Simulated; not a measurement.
# Zn3Mo: candidate structures, part 3 of 4

2 trial structures of Zn3Mo are relaxed, then compared.

DFT PBE, scalar-relativistic, plane waves, PAW. The steps go on from the part before.

### 10 The relaxation (candidate B)


File input.yaml:

```yaml
crystal:
  lattice:
    - [4.4329110368, 0.0, 0.0]
    - [-2.2164555184, 3.8390135706, 0.0]
    - [0.0, 0.0, 7.7444050393]
  atoms:
    - { symbol: Zn, position: [0.0, 0.0, 0.25] }
    - { symbol: Zn, position: [0.0, 0.0, 0.75] }
    - { symbol: Zn, position: [0.3333333333, 0.6666666667, 0.5833] }
    - { symbol: Zn, position: [0.6666666667, 0.3333333333, 0.0833] }
    - { symbol: Zn, position: [0.3333333333, 0.6666666667, 0.9167] }
    - { symbol: Zn, position: [0.6666666667, 0.3333333333, 0.4167] }
    - { symbol: Mo, position: [0.3333333333, 0.6666666667, 0.25] }
    - { symbol: Mo, position: [0.6666666667, 0.3333333333, 0.75] }
basis:
  ecutwfc: 420
kpoints:
  mp_grid: { grid: [12, 12, 6] }
hamiltonian:
  xc: pbe
scf:
  occupations: { method: gaussian, width: 0.1 }
output:
  forces: true
  stress: true
  eigenvalues: true
relax:
  adjacent_minimum: "off"
  f_tol: 0.01
  max_steps: 80
  cell: { stress_tol: 0.05 }
```

Launch:

```sh
> dft run input.yaml --threads 1 --pin off --max-ram 2560MiB --backend cpu --events-out ev --progress --plain --runs-dir out
```

Log:

```text
Warning: RAYON_NUM_THREADS=1 ignored (pool sized by the plan → 1); use --threads N
Engine: dft, aarch64-unknown-linux-gnu
Pseudopotentials: kind: paw
Pseudopotential: Zn, paw, valence charge 12, recommended cutoff 420 eV (normal), Zn.paw
Pseudopotential: Mo, paw, valence charge 14, recommended cutoff 420 eV (normal), Mo.paw
Functional definition: PBE
  parameter kappa = 0.804
  parameter beta = 0.06672455060314922
  exchange = pbe_x(kappa = kappa, mu = beta*pi^2/3)
  correlation = pbe_c(beta = beta)
Crystal: 8 atoms, lattice volume = 131.794 Å³
Basis set: ecut = 420 eV, 2599 PW (Γ), exchange–correlation on 60×60×108 points (8 copies of the dense FFT grid, shifted against one another)
Bands: 60, of which v1, the nominal top of the filled ones, is band 50 counted from 1 (49 counted from 0)
Symmetry: 24 space group operations
Space group: P63/mmc (ITA 194), of the structure as read, at distance tolerance 5.1e-5 Å
k-points: 76 of 864
Non-local potential: Zn, projectors of the file, l = 0: 2, l = 1: 2, l = 2: 3, l = 3: 1
Non-local potential: Mo, projectors of the file, l = 0: 3, l = 1: 2, l = 2: 2, l = 3: 1
PAW form: soft (Blöchl's): semilocal exchange-correlation on the pseudo side does not see the compensation charge
PAW one-centre angular grid: Zn, 590 points (default); XC on 64 Gauss nodes
PAW one-centre angular grid: Mo, 590 points (default); XC on 64 Gauss nodes
Initial density: superposition of atomic densities (neutral atoms: chi_scale 0, normalization atom), corrected by the library's trained network
Initial wavefunctions: pseudopotential atomic-orbital guess
Functional: x = pbe(κ = 0.804, μ = 0.2195149727645171), c = pbe(β = 0.06672455060314922)
SCF iter   1: F=—  HF=-29822.650053 eV  |F-HF|=—  |Δ(HF+E_count)|=         —  Δρ=4.88e-3  dr2=3.67e-2  ethr=1.77e-3  ⟨swp⟩=7.3  Hψ=17114  notcnv=0  defer=5
preconditioner: auto → Kerker (q_TF=auto, 2.606 Å⁻¹)  [metal: Δε(μ)=0.001 eV  Ē_g=8.340 eV  σ=0.100 eV  W_gap=0.00  n_scr=36 (ndim 8)  ℏωp=29.6 eV  f_vac=0.001  D(μ)=11.18/eV (n_scr^D=134)]
SCF iter   2: F=—  HF=-29822.646587 eV  |F-HF|=—  |Δ(HF+E_count)|=   3.47e-3  Δρ=2.16e-3  dr2=8.78e-3  ethr=3.67e-5  ⟨swp⟩=2.4  Hψ=7706  notcnv=0  defer=7
SCF iter   3: F=—  HF=-29822.645406 eV  |F-HF|=—  |Δ(HF+E_count)|=   1.18e-3  Δρ=9.64e-4  dr2=1.92e-3  ethr=8.78e-6  ⟨swp⟩=2.3  Hψ=7266  notcnv=0  defer=7
SCF iter   4: F=—  HF=-29822.644981 eV  |F-HF|=—  |Δ(HF+E_count)|=   4.25e-4  Δρ=3.87e-4  dr2=1.92e-4  ethr=1.92e-6  ⟨swp⟩=2.0  Hψ=7369  notcnv=0  defer=7
SCF iter   5: F=—  HF=-29822.644936 eV  |F-HF|=—  |Δ(HF+E_count)|=   4.51e-5  Δρ=1.06e-4  dr2=1.78e-5  ethr=1.92e-7  ⟨swp⟩=2.0  Hψ=7457  notcnv=0  defer=7
SCF iter   6: F=—  HF=-29822.644932 eV  |F-HF|=—  |Δ(HF+E_count)|=   3.33e-6  Δρ=4.03e-5  dr2=1.62e-6  ethr=1.78e-8  ⟨swp⟩=2.0  Hψ=7507  notcnv=0  defer=7
SCF iter   7: F=—  HF=-29822.644932 eV  |F-HF|=—  |Δ(HF+E_count)|=   1.39e-8  Δρ=2.54e-5  dr2=4.97e-7  ethr=1.62e-9  ⟨swp⟩=2.0  Hψ=7543  notcnv=0  defer=7
SCF iter   8: F=-29822.644932 eV  HF=-29822.644932 eV  |F-HF|=1.43e-8  |Δ(HF+E_count)|=   2.78e-7  Δρ=6.01e-6  dr2=4.61e-8  ethr=1.00e-10  ⟨swp⟩=7.9  Hψ=22470  notcnv=0
SCF 1 converged in 8 iterations: F = -29822.644932 eV  dr2 = 4.61e-8
relax step   1: F+E_penalty+E_count = -29822.64493217 eV  Δ(F+E_penalty+E_count) = +0.000e0 eV  max|allowed force component| = 7.070e-2 eV/Å  Δτ_max = 0.0000 Å  P = -0.259 GPa  Ω = 131.794 Å³  (8 SCF iters, dr2 threshold 1.00e-7 eV, accepted)
Crystal: 8 atoms, lattice volume = 131.042 Å³
Basis set: ecut = 420 eV, 2589 PW (Γ), exchange–correlation on 60×60×108 points (8 copies of the dense FFT grid, shifted against one another)
Initial density: handed on by an earlier stage of this run
Initial wavefunctions: those handed on with the density
iter 1 solved again at ethr=7.28e-6 eV; its pass at ethr=3.10e-3 eV (dr2=7.28e-3 eV) is discarded
SCF iter   1: F=—  HF=-29822.700163 eV  |F-HF|=—  |Δ(HF+E_count)|=         —  Δρ=3.15e-3  dr2=5.99e-3  ethr=7.28e-6  ⟨swp⟩=2.1  Hψ=23653  notcnv=0
preconditioner: auto → Kerker (q_TF=auto, 2.608 Å⁻¹)  [metal: Δε(μ)=0.008 eV  Ē_g=8.362 eV  σ=0.100 eV  W_gap=0.04  n_scr=36 (ndim 8)  ℏωp=29.7 eV  f_vac=0.002  D(μ)=10.49/eV (n_scr^D=134)]
SCF iter   2: F=—  HF=-29822.699340 eV  |F-HF|=—  |Δ(HF+E_count)|=   8.23e-4  Δρ=1.54e-3  dr2=1.88e-3  ethr=5.99e-6  ⟨swp⟩=2.0  Hψ=5829  notcnv=0
SCF iter   3: F=—  HF=-29822.699125 eV  |F-HF|=—  |Δ(HF+E_count)|=   2.15e-4  Δρ=7.55e-4  dr2=4.51e-4  ethr=1.88e-6  ⟨swp⟩=2.0  Hψ=7249  notcnv=0
SCF iter   4: F=—  HF=-29822.698930 eV  |F-HF|=—  |Δ(HF+E_count)|=   1.95e-4  Δρ=1.80e-4  dr2=4.73e-5  ethr=4.51e-7  ⟨swp⟩=2.0  Hψ=7012  notcnv=0
SCF iter   5: F=—  HF=-29822.698929 eV  |F-HF|=—  |Δ(HF+E_count)|=   1.33e-6  Δρ=5.12e-5  dr2=4.99e-6  ethr=4.73e-8  ⟨swp⟩=2.2  Hψ=5962  notcnv=0
SCF iter   6: F=—  HF=-29822.698928 eV  |F-HF|=—  |Δ(HF+E_count)|=   5.47e-7  Δρ=2.19e-5  dr2=8.08e-7  ethr=4.99e-9  ⟨swp⟩=2.0  Hψ=7480  notcnv=0
SCF iter   7: F=-29822.698928 eV  HF=-29822.698928 eV  |F-HF|=3.75e-7  |Δ(HF+E_count)|=   6.02e-8  Δρ=1.89e-5  dr2=3.85e-7  ethr=8.00e-10  ⟨swp⟩=6.4  Hψ=19337  notcnv=0
SCF 2 converged in 7 iterations: F = -29822.698928 eV  dr2 = 3.85e-7
relax step   2: F+E_penalty+E_count = -29822.69892790 eV  Δ(F+E_penalty+E_count) = -5.400e-2 eV  max|allowed force component| = 1.066e-1 eV/Å  Δτ_max = 0.0039 Å  P = +0.226 GPa  Ω = 131.042 Å³  energy of the carried Pulay correction = +4.229e-4 eV  (7 SCF iters, dr2 threshold 8.00e-7 eV, accepted)
Crystal: 8 atoms, lattice volume = 131.611 Å³
Basis set: ecut = 420 eV, 2625 PW (Γ), exchange–correlation on 60×60×108 points (8 copies of the dense FFT grid, shifted against one another)
iter 1 solved again at ethr=3.94e-6 eV; its pass at ethr=3.10e-3 eV (dr2=3.94e-3 eV) is discarded
SCF iter   1: F=—  HF=-29822.710722 eV  |F-HF|=—  |Δ(HF+E_count)|=         —  Δρ=2.28e-3  dr2=4.15e-3  ethr=3.94e-6  ⟨swp⟩=2.0  Hψ=24120  notcnv=0
preconditioner: auto → Kerker (q_TF=auto, 2.606 Å⁻¹)  [metal: Δε(μ)=0.008 eV  Ē_g=8.362 eV  σ=0.100 eV  W_gap=0.04  n_scr=36 (ndim 8)  ℏωp=29.7 eV  f_vac=0.004  D(μ)=9.20/eV (n_scr^D=98)]
SCF iter   2: F=—  HF=-29822.709999 eV  |F-HF|=—  |Δ(HF+E_count)|=   7.23e-4  Δρ=9.52e-4  dr2=9.52e-4  ethr=3.94e-6  ⟨swp⟩=2.0  Hψ=7544  notcnv=0
SCF iter   3: F=—  HF=-29822.709875 eV  |F-HF|=—  |Δ(HF+E_count)|=   1.23e-4  Δρ=4.89e-4  dr2=2.14e-4  ethr=9.52e-7  ⟨swp⟩=2.7  Hψ=8697  notcnv=0
SCF iter   4: F=—  HF=-29822.709779 eV  |F-HF|=—  |Δ(HF+E_count)|=   9.66e-5  Δρ=1.58e-4  dr2=4.68e-5  ethr=2.14e-7  ⟨swp⟩=2.0  Hψ=6914  notcnv=0
SCF iter   5: F=—  HF=-29822.709772 eV  |F-HF|=—  |Δ(HF+E_count)|=   6.63e-6  Δρ=5.40e-5  dr2=6.26e-6  ethr=4.68e-8  ⟨swp⟩=2.4  Hψ=6384  notcnv=0
SCF iter   6: F=-29822.709771 eV  HF=-29822.709771 eV  |F-HF|=2.21e-7  |Δ(HF+E_count)|=   9.66e-7  Δρ=1.66e-5  dr2=5.00e-7  ethr=8.00e-10  ⟨swp⟩=4.6  Hψ=22468  notcnv=0
SCF 3 converged in 6 iterations: F = -29822.709771 eV  dr2 = 5.00e-7
relax step   3: F+E_penalty+E_count = -29822.70977099 eV  Δ(F+E_penalty+E_count) = -1.084e-2 eV  max|allowed force component| = 3.222e-2 eV/Å  Δτ_max = 0.0239 Å  P = -0.173 GPa  Ω = 131.611 Å³  energy of the carried Pulay correction = +1.028e-4 eV  (6 SCF iters, dr2 threshold 8.00e-7 eV, accepted)
Crystal: 8 atoms, lattice volume = 131.299 Å³
Basis set: ecut = 420 eV, 2601 PW (Γ), exchange–correlation on 60×60×108 points (8 copies of the dense FFT grid, shifted against one another)
iter 1 solved again at ethr=1.30e-7 eV; its pass at ethr=3.10e-3 eV (dr2=1.30e-4 eV) is discarded
SCF iter   1: F=—  HF=-29822.710384 eV  |F-HF|=—  |Δ(HF+E_count)|=         —  Δρ=3.25e-4  dr2=9.90e-5  ethr=1.30e-7  ⟨swp⟩=2.9  Hψ=19873  notcnv=0
preconditioner: auto → Kerker (q_TF=auto, 2.607 Å⁻¹)  [metal: Δε(μ)=0.008 eV  Ē_g=8.368 eV  σ=0.100 eV  W_gap=0.04  n_scr=36 (ndim 8)  ℏωp=29.7 eV  f_vac=0.003  D(μ)=9.41/eV (n_scr^D=110)]
SCF iter   2: F=—  HF=-29822.710324 eV  |F-HF|=—  |Δ(HF+E_count)|=   6.02e-5  Δρ=1.21e-4  dr2=1.98e-5  ethr=9.90e-8  ⟨swp⟩=2.0  Hψ=6701  notcnv=0
SCF iter   3: F=—  HF=-29822.710316 eV  |F-HF|=—  |Δ(HF+E_count)|=   7.71e-6  Δρ=6.97e-5  dr2=5.27e-6  ethr=1.98e-8  ⟨swp⟩=2.4  Hψ=7917  notcnv=0
SCF iter   4: F=—  HF=-29822.710315 eV  |F-HF|=—  |Δ(HF+E_count)|=   1.17e-6  Δρ=2.27e-5  dr2=5.21e-7  ethr=5.27e-9  ⟨swp⟩=2.0  Hψ=6918  notcnv=0
iter 5 did not close the SCF: its close was put off for the readings that it lacked (scf_convergence_deferred on its scf_iter line)
SCF iter   5: F=-29822.710315 eV  HF=-29822.710315 eV  |F-HF|=2.20e-8  |Δ(HF+E_count)|=   4.30e-8  Δρ=6.22e-6  dr2=4.43e-8  ethr=5.21e-10  ⟨swp⟩=2.0  Hψ=7596  notcnv=0
SCF iter   6: F=-29822.710315 eV  HF=-29822.710315 eV  |F-HF|=6.46e-9  |Δ(HF+E_count)|=   9.60e-9  Δρ=1.96e-6  dr2=5.30e-9  ethr=4.43e-11  ⟨swp⟩=2.9  Hψ=18011  notcnv=0
SCF 4 converged in 6 iterations: F = -29822.710315 eV  dr2 = 5.30e-9
relax step   4: F+E_penalty+E_count = -29822.71031470 eV  Δ(F+E_penalty+E_count) = -5.437e-4 eV  max|allowed force component| = 3.022e-3 eV/Å  Δτ_max = 0.0036 Å  P = +0.064 GPa  Ω = 131.299 Å³  energy of the carried Pulay correction = +2.782e-4 eV  (6 SCF iters, dr2 threshold 8.83e-8 eV, accepted)
Crystal: 8 atoms, lattice volume = 131.384 Å³
iter 1 solved again at ethr=7.22e-9 eV; its pass at ethr=3.10e-3 eV (dr2=7.22e-6 eV) is discarded
SCF iter   1: F=—  HF=-29822.710331 eV  |F-HF|=—  |Δ(HF+E_count)|=         —  Δρ=7.48e-5  dr2=4.75e-6  ethr=7.22e-9  ⟨swp⟩=3.3  Hψ=21650  notcnv=0
preconditioner: auto → Kerker (q_TF=auto, 2.607 Å⁻¹)  [metal: Δε(μ)=0.007 eV  Ē_g=8.368 eV  σ=0.100 eV  W_gap=0.04  n_scr=36 (ndim 8)  ℏωp=29.7 eV  f_vac=0.003  D(μ)=9.43/eV (n_scr^D=110)]
SCF iter   2: F=—  HF=-29822.710287 eV  |F-HF|=—  |Δ(HF+E_count)|=   4.39e-5  Δρ=2.44e-5  dr2=6.03e-7  ethr=4.75e-9  ⟨swp⟩=2.0  Hψ=6592  notcnv=0
SCF iter   3: F=—  HF=-29822.710287 eV  |F-HF|=—  |Δ(HF+E_count)|=   1.77e-7  Δρ=1.64e-5  dr2=2.57e-7  ethr=6.03e-10  ⟨swp⟩=2.0  Hψ=6852  notcnv=0
SCF iter   4: F=—  HF=-29822.710287 eV  |F-HF|=—  |Δ(HF+E_count)|=   4.88e-8  Δρ=4.49e-6  dr2=1.46e-8  ethr=2.57e-10  ⟨swp⟩=2.5  Hψ=7485  notcnv=0
iter 5 did not close the SCF: its close was put off for the readings that it lacked (scf_convergence_deferred on its scf_iter line)
SCF iter   5: F=-29822.710287 eV  HF=-29822.710287 eV  |F-HF|=1.89e-10  |Δ(HF+E_count)|=   1.03e-8  Δρ=1.51e-6  dr2=1.78e-9  ethr=1.46e-11  ⟨swp⟩=2.0  Hψ=7333  notcnv=0
SCF iter   6: F=-29822.710287 eV  HF=-29822.710287 eV  |F-HF|=5.09e-11  |Δ(HF+E_count)|=  1.38e-10  Δρ=2.53e-7  dr2=7.39e-11  ethr=1.78e-12  ⟨swp⟩=2.3  Hψ=14680  notcnv=0
SCF 5 converged in 6 iterations: F = -29822.710287 eV  dr2 = 7.39e-11
relax step   5: F+E_penalty+E_count = -29822.71028711 eV  Δ(F+E_penalty+E_count) = +2.759e-5 eV  max|allowed force component| = 7.526e-4 eV/Å  Δτ_max = 0.0005 Å  P = -0.005 GPa  Ω = 131.384 Å³  energy of the carried Pulay correction = +2.300e-4 eV  (6 SCF iters, dr2 threshold 1.31e-8 eV, accepted)
Initial wavefunctions: pseudopotential atomic-orbital guess (no wavefunctions were taken with the density)
iter 1 solved again at ethr=2.05e-7 eV; its pass at ethr=3.10e-3 eV (dr2=2.05e-4 eV) is discarded
SCF iter   1: F=—  HF=-29822.709385 eV  |F-HF|=—  |Δ(HF+E_count)|=         —  Δρ=3.49e-4  dr2=3.73e-6  ethr=2.05e-7  ⟨swp⟩=3.0  Hψ=29148  notcnv=0
preconditioner: auto → Kerker (q_TF=auto, 2.607 Å⁻¹)  [metal: Δε(μ)=0.007 eV  Ē_g=8.367 eV  σ=0.100 eV  W_gap=0.04  n_scr=36 (ndim 8)  ℏωp=29.7 eV  f_vac=0.003  D(μ)=9.43/eV (n_scr^D=110)]
SCF iter   2: F=—  HF=-29822.709829 eV  |F-HF|=—  |Δ(HF+E_count)|=   4.44e-4  Δρ=1.78e-4  dr2=1.09e-6  ethr=3.73e-9  ⟨swp⟩=2.5  Hψ=7605  notcnv=0
SCF iter   3: F=—  HF=-29822.710109 eV  |F-HF|=—  |Δ(HF+E_count)|=   2.80e-4  Δρ=1.79e-5  dr2=1.01e-7  ethr=1.09e-9  ⟨swp⟩=2.0  Hψ=7643  notcnv=0
SCF iter   4: F=—  HF=-29822.710111 eV  |F-HF|=—  |Δ(HF+E_count)|=   1.43e-6  Δρ=1.57e-6  dr2=2.42e-9  ethr=1.01e-10  ⟨swp⟩=2.0  Hψ=7617  notcnv=0
SCF iter   5: F=—  HF=-29822.710111 eV  |F-HF|=—  |Δ(HF+E_count)|=   2.34e-9  Δρ=5.42e-7  dr2=5.02e-10  ethr=2.42e-12  ⟨swp⟩=2.0  Hψ=7619  notcnv=0
SCF iter   6: F=—  HF=-29822.710111 eV  |F-HF|=—  |Δ(HF+E_count)|=  3.09e-10  Δρ=3.60e-7  dr2=1.54e-10  ethr=1.00e-12  ⟨swp⟩=2.0  Hψ=7120  notcnv=0
SCF iter   7: F=-29822.710111 eV  HF=-29822.710111 eV  |F-HF|=5.46e-11  |Δ(HF+E_count)|=  2.11e-10  Δρ=2.14e-7  dr2=4.81e-11  ethr=1.00e-12  ⟨swp⟩=4.8  Hψ=16793  notcnv=0
SCF 6 converged in 7 iterations: F = -29822.710111 eV  dr2 = 4.81e-11
relax step   6: F+E_penalty+E_count = -29822.71011086 eV  Δ(F+E_penalty+E_count) = +1.762e-4 eV  max|allowed force component| = 8.145e-4 eV/Å  Δτ_max = 0.0000 Å  P = -0.005 GPa  Ω = 131.384 Å³  stress off target by 5.55e-3 GPa  SCF on the basis re-selected at this cell (its energy is not comparable with the rows above)  (7 SCF iters)
basis re-selected at this cell: Δ(F+E_penalty+E_count) = +1.762e-4 eV, ΔP = -0.000 GPa vs the last step (what re-selecting the basis moved, of the pressure what is left beyond the Pulay correction that the steps carried, after the strain that the cell walked since its last selection, with what the two solves' SCF thresholds leave and, on support functions, any second-order correction that the steps lacked; it is no measure of the basis error at this ecutwfc). This SCF's stress stands 5.55e-3 GPa from its target on what of the cell is left free (relax.cell.stress_tol is 5.00e-2 GPa) and its largest allowed force component is 8.15e-4 eV/Å (relax.f_tol is 1.00e-2 eV/Å): within both
SCF converged after 7 iterations
Free energy (F): -29822.710111 eV
Harris-Foulkes:  -29822.710111 eV  (|F-HF|=5.46e-11)
Internal energy: -29822.662968 eV  (E = F + TS)
E sigma→0 (E₀):  -29822.686539 eV
Entropy (-TS):   -0.047143 eV (-5.893 meV/atom)
Fermi energy:    11.930152 eV
--- Per-component energies (eV) ---
  E_band       = 51.129922
  E_kinetic    = 1669.177931
  E_local      = -11553.097241  (includes V_loc(G=0)·N_el)
  E_nonlocal   = 3948.182147
  E_hartree    = 4693.602760
  E_xc         = -1192.158843
  E_vxc        = -772.014245  (∫ρ·V_xc dr)
  E_paw        = -17346.005380  (= ΣΔE_a)
  E_vpaw       = -2628.322135  (= ΣTr[D̂ρ^β])
  E_aug_tail   = -0.002090  (compensation charges beyond the density's cutoff)
  E_ewald      = -10042.362251
  E_smearing   = -0.047143  (= −TS)
  E_closure    = -0.000000  (closes the sum)
  Σ components = -29822.710111   (vs F -29822.710111, Δ=0.00e0)
--- Forces (eV/Å), atoms counted from 1 ---
  atom   1  Zn     0.00000000     0.00000000    -0.00000000
  atom   2  Zn    -0.00000000    -0.00000000     0.00000000
  atom   3  Zn     0.00000000     0.00000000    -0.00081453
  atom   4  Zn    -0.00000000    -0.00000000    -0.00081453
  atom   5  Zn     0.00000000     0.00000000     0.00081453
  atom   6  Zn    -0.00000000    -0.00000000     0.00081453
  atom   7  Mo     0.00000000     0.00000000    -0.00000000
  atom   8  Mo    -0.00000000    -0.00000000     0.00000000
  max |Σ_I F_I| component: 1.68e-17 eV/Å
--- Stress (GPa, compression-positive) ---
       -0.005005      -0.000000      -0.000000
       -0.000000      -0.005005      -0.000000
       -0.000000      -0.000000      -0.005549
  P = ⅓ Tr σ = -0.0052 GPa (-0.052 kbar)
--- Band table (eV; the first three rows and the last of 76) ---
  k-point 0: bands = ["-48.5346", "-48.5344", "-22.7228", "-22.7228", "-22.7224", "-22.7224", "-22.5824", "-22.5766", "3.0510", "4.1922", "4.5060", "4.5060", "4.5328", "4.5328", "4.5885", "4.5885", "4.6103", "4.6103", "4.6737", "4.7176", "4.8820", "4.8820", "4.9937", "4.9937", "4.9958", "5.0952", "5.0952", "5.1122", "5.1319", "5.1640", "5.1640", "5.2422", "5.2422", "5.2461", "5.2461", "5.3505", "5.3505", "5.5211", "5.5211", "5.6067", "6.4673", "9.2154", "9.9900", "9.9900", "10.0142", "10.0142", "11.2729", "11.2729", "11.8946", "12.1867", "12.1867", "13.2457", "14.7911", "15.0187", "15.3277", "15.3277", "17.2349", "17.5876", "17.7012", "17.7012"]
  k-point 1: bands = ["-48.5346", "-48.5344", "-22.7228", "-22.7228", "-22.7225", "-22.7225", "-22.5820", "-22.5770", "3.1174", "4.1341", "4.4974", "4.4974", "4.5138", "4.5138", "4.6123", "4.6123", "4.6228", "4.6228", "4.6595", "4.7156", "4.8827", "4.8827", "4.9836", "4.9836", "4.9935", "5.0825", "5.0920", "5.0920", "5.1118", "5.1296", "5.1296", "5.2518", "5.2518", "5.2908", "5.2908", "5.3464", "5.3464", "5.4384", "5.5105", "5.5105", "6.8103", "9.0584", "9.9802", "9.9802", "9.9976", "9.9976", "11.3439", "11.3439", "11.9975", "12.1328", "12.1328", "13.2176", "14.8065", "14.9328", "15.4161", "15.4161", "16.8174", "17.2862", "17.2862", "17.7808"]
  k-point 2: bands = ["-48.5346", "-48.5345", "-22.7227", "-22.7227", "-22.7225", "-22.7225", "-22.5809", "-22.5780", "3.3095", "3.9187", "4.4843", "4.4843", "4.4908", "4.4908", "4.6444", "4.6444", "4.6453", "4.6453", "4.6512", "4.7048", "4.8899", "4.8899", "4.9525", "4.9525", "4.9756", "4.9933", "5.0864", "5.0864", "5.0964", "5.0964", "5.1339", "5.2750", "5.2750", "5.2819", "5.3232", "5.3232", "5.3686", "5.3686", "5.4795", "5.4795", "7.4309", "8.6433", "9.9607", "9.9607", "9.9671", "9.9671", "11.5271", "11.5271", "11.9800", "11.9800", "12.2893", "13.0578", "14.7149", "14.7626", "15.6829", "15.6829", "16.6753", "16.6753", "16.9034", "18.1657"]
  k-point 75: bands = ["-48.5340", "-48.5340", "-22.7314", "-22.7314", "-22.7292", "-22.7292", "-22.5782", "-22.5782", "4.2872", "4.2872", "4.4939", "4.4939", "4.5883", "4.5883", "4.6334", "4.6334", "4.7752", "4.7752", "4.8689", "4.8689", "4.8746", "4.8746", "4.9166", "4.9166", "5.0511", "5.0511", "5.1270", "5.1270", "5.1643", "5.1643", "5.1712", "5.1712", "5.2140", "5.2140", "5.2977", "5.2977", "5.3104", "5.3104", "7.2544", "7.2544", "7.5680", "7.5680", "7.8096", "7.8096", "10.2562", "10.2562", "10.8799", "10.8799", "11.7925", "11.7925", "11.9450", "11.9450", "12.6250", "12.6250", "12.9737", "12.9737", "16.0290", "16.0290", "16.4615", "16.4615"]
--- Relaxed structure (5 steps of the walk, 5 accepted, 1 SCFs on fresh bases) ---
  F+E_penalty+E_count = -29822.71011086 eV   max|allowed force component| = 8.145e-4 eV/Å   (the final SCF, on the basis selected at the relaxed cell)
  cell:  # Å, volume = 131.3844 Å³
    - [4.363996968261745, -8.947382186508179e-34, -2.7960569332838075e-35]
    - [-2.1819984841308724, 3.7793322365529436, 9.289567750949964e-19]
    - [-4.884780503035409e-35, 1.8739755403435645e-18, 7.966075245228385]
  atoms:
    - { symbol: Zn, position: [-1.0472244072605595e-33, -2.311115933264683e-33, 0.24999999999999994] }
    - { symbol: Zn, position: [8.185202263645752e-34, 2.0222264416065976e-33, 0.7499999999999999] }
    - { symbol: Zn, position: [0.33333333333333326, 0.6666666666666665, 0.5812685256885757] }
    - { symbol: Zn, position: [0.6666666666666666, 0.33333333333333326, 0.08126852568857565] }
    - { symbol: Zn, position: [0.33333333333333326, 0.6666666666666665, 0.9187314743114241] }
    - { symbol: Zn, position: [0.6666666666666666, 0.33333333333333326, 0.4187314743114243] }
    - { symbol: Mo, position: [0.33333333333333326, 0.6666666666666665, 0.24999999999999994] }
    - { symbol: Mo, position: [0.6666666666666666, 0.33333333333333326, 0.7499999999999999] }
```

Run time: 3.6 min. Hardware: 1 thread of Arm Neoverse V2, shared host; peak memory 0.69 GiB.

Step by step:

```csv
step,E - E(step 1) (eV/cell),largest force component (eV/Å),pressure (GPa),volume (Å³)
1,0.0000,0.0707,-0.26,131.79
2,-0.0540,0.1066,0.23,131.04
3,-0.0648,0.0322,-0.17,131.61
4,-0.0654,0.0030,0.06,131.30
5,-0.0654,0.0008,0.00,131.38
6,-0.0652,0.0008,-0.01,131.38
```

Step 1 is the start. Step 6 repeats the geometry before it on a plane-wave basis chosen anew for that cell, so its energy need not be comparable with the rows above.

|  | before | after | change |
| --- | --- | --- | --- |
| a (Å) | 4.433 | 4.364 | -1.6 % |
| b (Å) | 4.433 | 4.364 | -1.6 % |
| c (Å) | 7.744 | 7.966 | +2.9 % |
| volume (Å³/atom) | 16.47 | 16.42 | -0.3 % |
| shortest distance (Å) | 2.559 | 2.520 | -1.6 % |
| space group (0.01 Å) | P6_3/mmc | P6_3/mmc | same |

Forces and stress were held to the start's 24 operations: a distortion of lower symmetry was not tested.

[end of part 3 of 4]
